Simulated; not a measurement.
# Zn5S2O3: one candidate of a structure search

The task: take a trial cell of Zn5S2O3 to zero force and stress.

Computed with an electronic-structure code (DFT PBE, scalar-relativistic, plane waves, PAW, unless a step's input says otherwise).

## (1) The starting structure

It takes space group I4/mmm (No. 139, tetragonal). The conventional cell has a = 3.470 Å, b = 3.470 Å, c = 24.535 Å, α = 90.00°, β = 90.00°, γ = 90.00°. Zn (site symmetry 4mm) is surrounded by 1 S at 2.45 Å and 5 O at 2.45 Å. Zn (site symmetry 4/mmm) is surrounded by 6 O at 2.45 Å. Around Zn (site symmetry 4mm) lie 1 O at 2.45 Å and 5 S at 2.45 Å. S (site symmetry 4mm) has 6 Zn at 2.45 Å in its first shell of neighbours. O (site symmetry 4/mmm) is surrounded by 6 Zn at 2.45 Å. O (site symmetry 4mm) is surrounded by 6 Zn at 2.45 Å.

As a file:

```
CELL_PARAMETERS angstrom
-1.73491 1.73491 12.26766
1.73491 -1.73491 12.26766
1.73491 1.73491 -12.26766
ATOMIC_POSITIONS crystal
Zn 0.90000 0.90000 0.00000
Zn 0.50000 0.50000 0.00000
Zn 0.10000 0.10000 0.00000
Zn 0.70000 0.70000 0.00000
Zn 0.30000 0.30000 0.00000
S 0.20000 0.20000 0.00000
S 0.80000 0.80000 0.00000
O 0.00000 0.00000 0.00000
O 0.60000 0.60000 0.00000
O 0.40000 0.40000 0.00000
```

The start is an ordering of an alloy on its end members' structure types: elements ordered on the sites of the ZnO type, O/S on O (I4/mmm, No. 139).

## (2) A first look at the guess

input.yaml

```yaml
crystal:
  lattice:
    - [-1.73490901, 1.73490901, 12.26765924]
    - [1.73490901, -1.73490901, 12.26765924]
    - [1.73490901, 1.73490901, -12.26765924]
  atoms:
    - { symbol: Zn, position: [0.9, 0.9, 0.0] }
    - { symbol: Zn, position: [0.5, 0.5, 0.0] }
    - { symbol: Zn, position: [0.1, 0.1, 0.0] }
    - { symbol: Zn, position: [0.7, 0.7, 0.0] }
    - { symbol: Zn, position: [0.3, 0.3, 0.0] }
    - { symbol: S, position: [0.2, 0.2, 0.0] }
    - { symbol: S, position: [0.8, 0.8, 0.0] }
    - { symbol: O, position: [0.0, 0.0, 0.0] }
    - { symbol: O, position: [0.6, 0.6, 0.0] }
    - { symbol: O, position: [0.4, 0.4, 0.0] }
basis:
  ecutwfc: 420
kpoints:
  mp_grid: { grid: [8, 8, 8] }
hamiltonian:
  xc: pbe
scf:
  occupations: { method: gaussian, width: 0.1 }
  lower_state_search: "off"
output:
  forces: true
  stress: true
  eigenvalues: true
```

Command:

```bash
dft run input.yaml --threads 4 --pin off --max-ram 8192MiB --backend cpu --events-out ev --progress --plain --runs-dir out
```

Output, shortened:

```text
[...]
SCF converged after 9 iterations
Free energy (F): -20100.562114 eV
[...]
E sigma→0 (E₀):  -20100.562107 eV
Entropy (-TS):   -0.000013 eV (-0.001 meV/atom)
Fermi energy:    7.014251 eV
[...]
--- Forces (eV/Å), atoms counted from 1 ---
  atom   1  Zn     0.00000000    -0.00000000     1.09939685
  atom   2  Zn     0.00000000    -0.00000000     0.00000000
  atom   3  Zn    -0.00000000     0.00000000    -1.09939685
  atom   4  Zn     0.00000000    -0.00000000    -1.13645112
  atom   5  Zn    -0.00000000    -0.00000000     1.13645112
  atom   6  S     -0.00000000     0.00000000    -0.66404875
  atom   7  S      0.00000000     0.00000000     0.66404875
  atom   8  O     -0.00000000    -0.00000000    -0.00000000
[...]
--- Stress (GPa, compression-positive) ---
      -10.884676      -0.000000       0.000000
       -0.000000     -10.884676      -0.000000
        0.000000      -0.000000     -12.039467
  P = ⅓ Tr σ = -11.2696 GPa (-112.696 kbar)
--- Band table (eV; the first three rows and the last of 59) ---
[...]
```

Run time: 22 s. Hardware: 4 threads of Intel Xeon at 2.50GHz (Skylake/Cascade Lake), shared host; peak memory 0.75 GiB.

The probe gives pressure -11.3 GPa, largest force 1.14 eV/Å, gap on this mesh 0.42 eV. A guess like this is first relaxed loosely on the coarse mesh.

(Part 1 of 3 ends here.)
